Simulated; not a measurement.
# AsH3: a trial structure relaxed, part 3 of 4

Where does AsH3 go from the start given, BiF3 (D0_3) type (Fm-3m, No. 225)?

DFT PBE, scalar-relativistic, plane waves, PAW. Earlier steps stand in the parts before.

## (4) The relaxation (candidate A)

input.yaml

```yaml
crystal:
  lattice:
    - [0.0, 2.4114304144, 2.4114304144]
    - [2.4114304144, 0.0, 2.4114304144]
    - [2.4114304144, 2.4114304144, 0.0]
  atoms:
    - { symbol: H, position: [0.5, 0.5, 0.5] }
    - { symbol: H, position: [0.25, 0.25, 0.25] }
    - { symbol: H, position: [0.75, 0.75, 0.75] }
    - { symbol: As, position: [0.0, 0.0, 0.0] }
basis:
  ecutwfc: 420
kpoints:
  mp_grid: { grid: [16, 16, 16] }
hamiltonian:
  xc: pbe
scf:
  occupations: { method: gaussian, width: 0.1 }
output:
  forces: true
  stress: true
  eigenvalues: true
relax:
  adjacent_minimum: "off"
  f_tol: 0.01
  max_steps: 80
  cell: { stress_tol: 0.05 }
```

The run is started by

```console
$ dft run input.yaml --threads 1 --pin off --max-ram 2560MiB --backend cpu --events-out ev --progress --plain --runs-dir out
```

Log:

```text
Warning: RAYON_NUM_THREADS=1 ignored (pool sized by the plan → 1); use --threads N
Engine: dft, aarch64-unknown-linux-gnu
Pseudopotentials: kind: paw
Pseudopotential: H, paw, valence charge 1, recommended cutoff 420 eV (normal), H.paw
Pseudopotential: As, paw, valence charge 15, recommended cutoff 420 eV (normal), As.paw
Functional definition: PBE
  parameter kappa = 0.804
  parameter beta = 0.06672455060314922
  exchange = pbe_x(kappa = kappa, mu = beta*pi^2/3)
  correlation = pbe_c(beta = beta)
Crystal: 4 atoms, lattice volume = 28.045 Å³
Basis set: ecut = 420 eV, 537 PW (Γ), exchange–correlation on 48×48×48 points (8 copies of the dense FFT grid, shifted against one another)
Bands: 13, of which v1, the nominal top of the filled ones, is band 9 counted from 1 (8 counted from 0)
Symmetry: 48 space group operations
Space group: Fm-3m (ITA 225), of the structure as read, at distance tolerance 3.0e-5 Å
k-points: 145 of 4096
Non-local potential: H, projectors of the file, l = 0: 2, l = 1: 1
Non-local potential: As, projectors of the file, l = 0: 2, l = 1: 2, l = 2: 3, l = 3: 1
PAW form: soft (Blöchl's): semilocal exchange-correlation on the pseudo side does not see the compensation charge
PAW one-centre angular grid: H, 110 points (default); XC on 64 Gauss nodes
PAW one-centre angular grid: As, 590 points (default); XC on 64 Gauss nodes
Initial density: superposition of atomic densities (neutral atoms: chi_scale 0, normalization atom), corrected by the library's trained network
Initial wavefunctions: pseudopotential atomic-orbital guess
Functional: x = pbe(κ = 0.804, μ = 0.2195149727645171), c = pbe(β = 0.06672455060314922)
SCF iter   1: F=—  HF=-4899.769811 eV  |F-HF|=—  |Δ(HF+E_count)|=         —  Δρ=1.10e-2  dr2=4.19e-2  ethr=1.77e-3  ⟨swp⟩=5.0  Hψ=9445  notcnv=0
preconditioner: auto → none  [metal: Δε(μ)=0.029 eV  Ē_g=11.399 eV  σ=0.100 eV  W_gap=0.16  n_scr=8 (ndim 8)  ℏωp=19.8 eV  f_vac=0.000  D(μ)=0.88/eV (n_scr^D=8)  sad-step TF]
SCF iter   2: F=—  HF=-4899.765183 eV  |F-HF|=—  |Δ(HF+E_count)|=   4.63e-3  Δρ=8.51e-3  dr2=2.52e-2  ethr=2.33e-4  ⟨swp⟩=1.0  Hψ=3045  notcnv=0
SCF iter   3: F=—  HF=-4899.759226 eV  |F-HF|=—  |Δ(HF+E_count)|=   5.96e-3  Δρ=3.32e-3  dr2=3.76e-3  ethr=1.40e-4  ⟨swp⟩=1.0  Hψ=1853  notcnv=0
SCF iter   4: F=—  HF=-4899.758272 eV  |F-HF|=—  |Δ(HF+E_count)|=   9.53e-4  Δρ=2.66e-4  dr2=5.91e-6  ethr=2.09e-5  ⟨swp⟩=2.0  Hψ=2171  notcnv=0
SCF iter   5: F=—  HF=-4899.758297 eV  |F-HF|=—  |Δ(HF+E_count)|=   2.43e-5  Δρ=3.36e-5  dr2=3.88e-7  ethr=3.28e-8  ⟨swp⟩=2.0  Hψ=2445  notcnv=0
SCF iter   6: F=-4899.758297 eV  HF=-4899.758297 eV  |F-HF|=2.45e-8  |Δ(HF+E_count)|=   1.23e-7  Δρ=5.61e-6  dr2=9.12e-9  ethr=5.56e-10  ⟨swp⟩=5.5  Hψ=8774  notcnv=0
SCF 1 converged in 6 iterations: F = -4899.758297 eV  dr2 = 9.12e-9
relax step   1: F+E_penalty+E_count = -4899.75829655 eV  Δ(F+E_penalty+E_count) = +0.000e0 eV  max|allowed force component| = 9.939e-20 eV/Å  Δτ_max = 0.0000 Å  P = -0.383 GPa  Ω = 28.045 Å³  (6 SCF iters, dr2 threshold 1.00e-7 eV, accepted)
Crystal: 4 atoms, lattice volume = 27.837 Å³
Initial density: handed on by an earlier stage of this run
Initial wavefunctions: those handed on with the density
iter 1 solved again at ethr=4.31e-7 eV; its pass at ethr=3.10e-3 eV (dr2=7.76e-5 eV) is discarded
SCF iter   1: F=—  HF=-4899.758618 eV  |F-HF|=—  |Δ(HF+E_count)|=         —  Δρ=5.93e-4  dr2=7.57e-5  ethr=4.31e-7  ⟨swp⟩=2.0  Hψ=11096  notcnv=0
preconditioner: auto → none  [metal: Δε(μ)=0.006 eV  Ē_g=11.450 eV  σ=0.100 eV  W_gap=0.03  n_scr=8 (ndim 8)  ℏωp=19.9 eV  f_vac=0.000  D(μ)=0.92/eV (n_scr^D=8)]
SCF iter   2: F=—  HF=-4899.758606 eV  |F-HF|=—  |Δ(HF+E_count)|=   1.24e-5  Δρ=3.38e-4  dr2=2.57e-5  ethr=4.21e-7  ⟨swp⟩=1.0  Hψ=1885  notcnv=0
iter 3 did not close the SCF: its close was put off for the readings that it lacked (scf_convergence_deferred on its scf_iter line)
SCF iter   3: F=-4899.758599 eV  HF=-4899.758599 eV  |F-HF|=2.42e-7  |Δ(HF+E_count)|=   6.04e-6  Δρ=2.44e-5  dr2=7.48e-8  ethr=1.43e-7  ⟨swp⟩=2.0  Hψ=2227  notcnv=0
iter 4 did not close the SCF: its close was put off for the readings that it lacked (scf_convergence_deferred on its scf_iter line)
SCF iter   4: F=-4899.758599 eV  HF=-4899.758599 eV  |F-HF|=2.81e-8  |Δ(HF+E_count)|=   8.71e-8  Δρ=1.24e-5  dr2=1.42e-8  ethr=4.16e-10  ⟨swp⟩=2.0  Hψ=3191  notcnv=0
iter 5 did not close the SCF: its close was put off for the readings that it lacked (scf_convergence_deferred on its scf_iter line)
SCF iter   5: F=-4899.758599 eV  HF=-4899.758599 eV  |F-HF|=1.73e-11  |Δ(HF+E_count)|=   3.22e-8  Δρ=1.65e-6  dr2=6.06e-10  ethr=7.88e-11  ⟨swp⟩=2.0  Hψ=2466  notcnv=0
SCF iter   6: F=-4899.758599 eV  HF=-4899.758599 eV  |F-HF|=9.09e-13  |Δ(HF+E_count)|=  2.12e-10  Δρ=1.44e-7  dr2=2.89e-12  ethr=3.37e-12  ⟨swp⟩=1.2  Hψ=4907  notcnv=0
SCF 2 converged in 6 iterations: F = -4899.758599 eV  dr2 = 2.89e-12
relax step   2: F+E_penalty+E_count = -4899.75859943 eV  Δ(F+E_penalty+E_count) = -3.029e-4 eV  max|allowed force component| = 3.162e-19 eV/Å  Δτ_max = 0.0000 Å  P = +0.318 GPa  Ω = 27.837 Å³  energy of the carried Pulay correction = +2.582e-4 eV  (6 SCF iters, dr2 threshold 3.67e-7 eV, accepted)
Crystal: 4 atoms, lattice volume = 27.931 Å³
iter 1 solved again at ethr=9.13e-8 eV; its pass at ethr=3.10e-3 eV (dr2=1.64e-5 eV) is discarded
SCF iter   1: F=—  HF=-4899.758579 eV  |F-HF|=—  |Δ(HF+E_count)|=         —  Δρ=2.70e-4  dr2=1.60e-5  ethr=9.13e-8  ⟨swp⟩=2.0  Hψ=11070  notcnv=0
preconditioner: auto → none  [metal: Δε(μ)=0.004 eV  Ē_g=11.424 eV  σ=0.100 eV  W_gap=0.02  n_scr=8 (ndim 8)  ℏωp=19.9 eV  f_vac=0.000  D(μ)=0.92/eV (n_scr^D=8)]
SCF iter   2: F=—  HF=-4899.758576 eV  |F-HF|=—  |Δ(HF+E_count)|=   2.96e-6  Δρ=1.54e-4  dr2=5.38e-6  ethr=8.86e-8  ⟨swp⟩=1.0  Hψ=1885  notcnv=0
iter 3 did not close the SCF: its close was put off for the readings that it lacked (scf_convergence_deferred on its scf_iter line)
SCF iter   3: F=-4899.758575 eV  HF=-4899.758575 eV  |F-HF|=2.87e-8  |Δ(HF+E_count)|=   1.28e-6  Δρ=1.04e-5  dr2=1.26e-8  ethr=2.99e-8  ⟨swp⟩=1.9  Hψ=2202  notcnv=0
iter 4 did not close the SCF: its close was put off for the readings that it lacked (scf_convergence_deferred on its scf_iter line)
SCF iter   4: F=-4899.758575 eV  HF=-4899.758575 eV  |F-HF|=5.03e-9  |Δ(HF+E_count)|=   6.63e-9  Δρ=5.31e-6  dr2=2.67e-9  ethr=6.99e-11  ⟨swp⟩=2.0  Hψ=3193  notcnv=0
iter 5 did not close the SCF: its close was put off for the readings that it lacked (scf_convergence_deferred on its scf_iter line)
SCF iter   5: F=-4899.758575 eV  HF=-4899.758575 eV  |F-HF|=2.55e-11  |Δ(HF+E_count)|=   5.85e-9  Δρ=8.65e-7  dr2=1.47e-10  ethr=1.48e-11  ⟨swp⟩=2.0  Hψ=2479  notcnv=0
SCF iter   6: F=-4899.758575 eV  HF=-4899.758575 eV  |F-HF|=0.00e0  |Δ(HF+E_count)|=  8.19e-11  Δρ=6.68e-8  dr2=5.58e-13  ethr=1.00e-12  ⟨swp⟩=1.0  Hψ=4899  notcnv=0
SCF 3 converged in 6 iterations: F = -4899.758575 eV  dr2 = 5.58e-13
relax step   3: F+E_penalty+E_count = -4899.75857509 eV  Δ(F+E_penalty+E_count) = +2.435e-5 eV  max|allowed force component| = 4.518e-19 eV/Å  Δτ_max = 0.0000 Å  P = -0.001 GPa  Ω = 27.931 Å³  energy of the carried Pulay correction = +1.414e-4 eV  (6 SCF iters, dr2 threshold 2.53e-7 eV, accepted)
Initial wavefunctions: pseudopotential atomic-orbital guess (no wavefunctions were taken with the density)
iter 1 solved again at ethr=5.63e-8 eV; its pass at ethr=3.10e-3 eV (dr2=1.01e-5 eV) is discarded
SCF iter   1: F=—  HF=-4899.758434 eV  |F-HF|=—  |Δ(HF+E_count)|=         —  Δρ=1.25e-5  dr2=5.09e-9  ethr=5.63e-8  ⟨swp⟩=2.8  Hψ=14069  notcnv=0
preconditioner: auto → none  [metal: Δε(μ)=0.002 eV  Ē_g=11.424 eV  σ=0.100 eV  W_gap=0.01  n_scr=8 (ndim 8)  ℏωp=19.9 eV  f_vac=0.000  D(μ)=0.92/eV (n_scr^D=8)]
SCF iter   2: F=—  HF=-4899.758433 eV  |F-HF|=—  |Δ(HF+E_count)|=   3.96e-7  Δρ=6.40e-6  dr2=1.36e-9  ethr=2.83e-11  ⟨swp⟩=2.0  Hψ=3187  notcnv=0
SCF iter   3: F=—  HF=-4899.758433 eV  |F-HF|=—  |Δ(HF+E_count)|=   7.24e-9  Δρ=1.63e-6  dr2=9.90e-11  ethr=7.57e-12  ⟨swp⟩=2.0  Hψ=2457  notcnv=0
iter 4 did not close the SCF: its close was put off for the readings that it lacked (scf_convergence_deferred on its scf_iter line)
SCF iter   4: F=-4899.758433 eV  HF=-4899.758433 eV  |F-HF|=9.09e-13  |Δ(HF+E_count)|=  4.93e-10  Δρ=9.13e-8  dr2=1.14e-12  ethr=1.00e-12  ⟨swp⟩=2.1  Hψ=3134  notcnv=0
iter 5 did not close the SCF: its close was put off for the readings that it lacked (scf_convergence_deferred on its scf_iter line)
SCF iter   5: F=-4899.758433 eV  HF=-4899.758433 eV  |F-HF|=1.82e-12  |Δ(HF+E_count)|=    0.00e0  Δρ=1.28e-8  dr2=2.99e-14  ethr=1.00e-12  ⟨swp⟩=1.0  Hψ=1885  notcnv=0
iter 6 did not close the SCF: its close was put off for the readings that it lacked (scf_convergence_deferred on its scf_iter line)
SCF iter   6: F=-4899.758433 eV  HF=-4899.758433 eV  |F-HF|=1.82e-12  |Δ(HF+E_count)|=  9.09e-13  Δρ=3.42e-9  dr2=2.53e-15  ethr=1.00e-12  ⟨swp⟩=1.0  Hψ=1885  notcnv=0
iter 7 did not close the SCF: its close was put off for the readings that it lacked (scf_convergence_deferred on its scf_iter line)
SCF iter   7: F=-4899.758433 eV  HF=-4899.758433 eV  |F-HF|=9.09e-13  |Δ(HF+E_count)|=  9.09e-13  Δρ=2.61e-10  dr2=7.87e-18  ethr=1.00e-12  ⟨swp⟩=1.0  Hψ=1885  notcnv=0
SCF iter   8: F=-4899.758433 eV  HF=-4899.758433 eV  |F-HF|=0.00e0  |Δ(HF+E_count)|=    0.00e0  Δρ=3.08e-11  dr2=1.63e-19  ethr=1.00e-12  ⟨swp⟩=1.0  Hψ=4350  notcnv=0
SCF 4 converged in 8 iterations: F = -4899.758433 eV  dr2 = 1.63e-19
relax step   4: F+E_penalty+E_count = -4899.75843313 eV  Δ(F+E_penalty+E_count) = +1.420e-4 eV  max|allowed force component| = 5.240e-19 eV/Å  Δτ_max = 0.0000 Å  P = -0.005 GPa  Ω = 27.931 Å³  stress off target by 4.82e-3 GPa  SCF on the basis re-selected at this cell (its energy is not comparable with the rows above)  (8 SCF iters)
basis re-selected at this cell: Δ(F+E_penalty+E_count) = +1.420e-4 eV, ΔP = -0.003 GPa vs the last step (what re-selecting the basis moved, of the pressure what is left beyond the Pulay correction that the steps carried, after the strain that the cell walked since its last selection, with what the two solves' SCF thresholds leave and, on support functions, any second-order correction that the steps lacked; it is no measure of the basis error at this ecutwfc). This SCF's stress stands 4.82e-3 GPa from its target on what of the cell is left free (relax.cell.stress_tol is 5.00e-2 GPa) and its largest allowed force component is 5.24e-19 eV/Å (relax.f_tol is 1.00e-2 eV/Å): within both
SCF converged after 8 iterations
Free energy (F): -4899.758433 eV
Harris-Foulkes:  -4899.758433 eV  (|F-HF|=0.00e0)
Internal energy: -4899.753820 eV  (E = F + TS)
E sigma→0 (E₀):  -4899.756127 eV
Entropy (-TS):   -0.004613 eV (-1.153 meV/atom)
Fermi energy:    9.565164 eV
--- Per-component energies (eV) ---
  E_band       = -244.720578
  E_kinetic    = 140.054873
  E_local      = -1644.579647  (includes V_loc(G=0)·N_el)
  E_nonlocal   = -666.774682
  E_hartree    = 904.023022
  E_xc         = -105.358472
  E_vxc        = -113.194475  (∫ρ·V_xc dr)
  E_paw        = -1835.591044  (= ΣΔE_a)
  E_vpaw       = 231.730475  (= ΣTr[D̂ρ^β])
  E_aug_tail   = -0.003166  (compensation charges beyond the density's cutoff)
  E_ewald      = -1691.524704
  E_smearing   = -0.004613  (= −TS)
  E_closure    = 0.000000  (closes the sum)
  Σ components = -4899.758433   (vs F -4899.758433, Δ=0.00e0)
--- Forces (eV/Å), atoms counted from 1 ---
  atom   1  H      0.00000000    -0.00000000     0.00000000
  atom   2  H     -0.00000000    -0.00000000    -0.00000000
  atom   3  H      0.00000000     0.00000000     0.00000000
  atom   4  As    -0.00000000     0.00000000    -0.00000000
  max |Σ_I F_I| component: 1.45e-19 eV/Å
--- Stress (GPa, compression-positive) ---
       -0.004824      -0.000000      -0.000000
       -0.000000      -0.004824      -0.000000
       -0.000000      -0.000000      -0.004824
  P = ⅓ Tr σ = -0.0048 GPa (-0.048 kbar)
--- Band table (eV; the first three rows and the last of 145) ---
  k-point 0: bands = ["-27.1849", "-27.1849", "-27.1849", "-27.1777", "-27.1777", "-5.9534", "9.7688", "10.3717", "11.5200", "11.5200", "11.5200", "14.4970", "17.6722"]
  k-point 1: bands = ["-27.1849", "-27.1847", "-27.1847", "-27.1777", "-27.1777", "-5.8824", "9.4614", "9.7502", "11.4553", "11.4553", "11.9201", "14.4628", "17.8097"]
  k-point 2: bands = ["-27.1848", "-27.1841", "-27.1841", "-27.1776", "-27.1776", "-5.6704", "8.0223", "9.4525", "11.2855", "11.2855", "12.3290", "14.4086", "18.1321"]
  k-point 144: bands = ["-27.1824", "-27.1824", "-27.1803", "-27.1754", "-27.1738", "-0.7041", "2.6302", "2.6302", "4.2662", "12.3177", "14.3806", "14.3806", "19.1511"]
--- Relaxed structure (3 steps of the walk, 3 accepted, 1 SCFs on fresh bases) ---
  F+E_penalty+E_count = -4899.75843313 eV   max|allowed force component| = 5.240e-19 eV/Å   (the final SCF, on the basis selected at the relaxed cell)
  cell:  # Å, volume = 27.9309 Å³
    - [-1.044551266743596e-33, 2.408157425441042, 2.408157425441042]
    - [2.408157425441042, -4.076297626316472e-34, 2.408157425441042]
    - [2.408157425441042, 2.408157425441042, 2.5476860164477946e-34]
  atoms:
    - { symbol: H, position: [0.5, 0.5, 0.5] }
    - { symbol: H, position: [0.25, 0.25, 0.25] }
    - { symbol: H, position: [0.75, 0.75, 0.75] }
    - { symbol: As, position: [-5.633257568913696e-35, 6.331473752873837e-35, 3.487668646153239e-35] }
```

Wall time 10 s (1 thread of Arm Neoverse V2, shared host); peak memory 0.34 GiB.

The steps of the relaxation:

| step | E - E(step 1) (eV/cell) | largest force component (eV/Å) | pressure (GPa) | volume (Å³) |
| --- | --- | --- | --- | --- |
| 1 | 0.0000 | 0.0000 | -0.38 | 28.04 |
| 2 | -0.0003 | 0.0000 | 0.32 | 27.84 |
| 3 | -0.0003 | 0.0000 | 0.00 | 27.93 |
| 4 | -0.0001 | 0.0000 | 0.00 | 27.93 |

Step 1 is the start. Step 4 repeats the geometry before it on a plane-wave basis chosen anew for that cell, so its energy need not be comparable with the rows above.

Lengths and angles in the start's conventional setting:

|  | before | after | change |
| --- | --- | --- | --- |
| a (Å) | 4.823 | 4.816 | -0.1 % |
| b (Å) | 4.823 | 4.816 | -0.1 % |
| c (Å) | 4.823 | 4.816 | -0.1 % |
| volume (Å³/atom) | 7.01 | 6.98 | -0.4 % |
| shortest distance (Å) | 2.088 | 2.086 | -0.1 % |
| space group (0.01 Å) | Fm-3m | Fm-3m | same |

Forces and stress were held to the start's 48 operations: a distortion of lower symmetry was not tested.

## (5) Reference for the rattle test (candidate A)

input.yaml

```yaml
crystal:
  lattice:
    - [-2.4081574254, 0.0, -2.4081574254]
    - [-2.4081574254, -2.4081574254, 0.0]
    - [-4.8163148509, 2.4081574254, 2.4081574254]
  atoms:
    - { symbol: H, position: [0.25, 0.25, 0.25] }
    - { symbol: H, position: [0.75, 0.75, 0.75] }
    - { symbol: H, position: [0.625, 0.625, 0.125] }
    - { symbol: H, position: [0.125, 0.125, 0.625] }
    - { symbol: H, position: [0.875, 0.875, 0.375] }
    - { symbol: H, position: [0.375, 0.375, 0.875] }
    - { symbol: As, position: [0.5, 0.5, 0.5] }
    - { symbol: As, position: [1.0, 1.0, 1.0] }
basis:
  ecutwfc: 420
kpoints:
  mp_grid: { grid: [12, 12, 12] }
hamiltonian:
  xc: pbe
scf:
  occupations: { method: gaussian, width: 0.1 }
output:
  forces: true
  stress: true
  eigenvalues: true
```

The run is started by

```console
$ dft run input.yaml --threads 1 --pin off --max-ram 2560MiB --backend cpu --events-out ev --progress --plain --runs-dir out
```

Log (excerpt; [...] marks lines left out):

```text
Warning: RAYON_NUM_THREADS=1 ignored (pool sized by the plan → 1); use --threads N
[...]
Pseudopotentials: kind: paw
Pseudopotential: H, paw, valence charge 1, recommended cutoff 420 eV (normal), H.paw
Pseudopotential: As, paw, valence charge 15, recommended cutoff 420 eV (normal), As.paw
Functional definition: PBE
[...]
Crystal: 8 atoms, lattice volume = 55.862 Å³
[...]
  atom   5  H     -0.00024255     0.00024255     0.00024255
  atom   6  H     -0.00024255     0.00024255     0.00024255
  atom   7  As    -0.00000000     0.00000000     0.00000000
  atom   8  As     0.00000000    -0.00000000    -0.00000000
[...]
--- Stress (GPa, compression-positive) ---
        0.138282      -0.453795      -0.453795
       -0.453795       0.138282       0.453795
       -0.453795       0.453795       0.138282
  P = ⅓ Tr σ = 0.1383 GPa (1.383 kbar)
--- Band table (eV; the first three rows and the last of 189) ---
[... band rows left out ...]
[...]
```

Wall time 9.7 s (1 thread of Arm Neoverse V2, shared host); peak memory 0.46 GiB.

The cell is 2 times the relaxed one, so that distortions of longer period can show.

(Continued in part 4 of 4.)
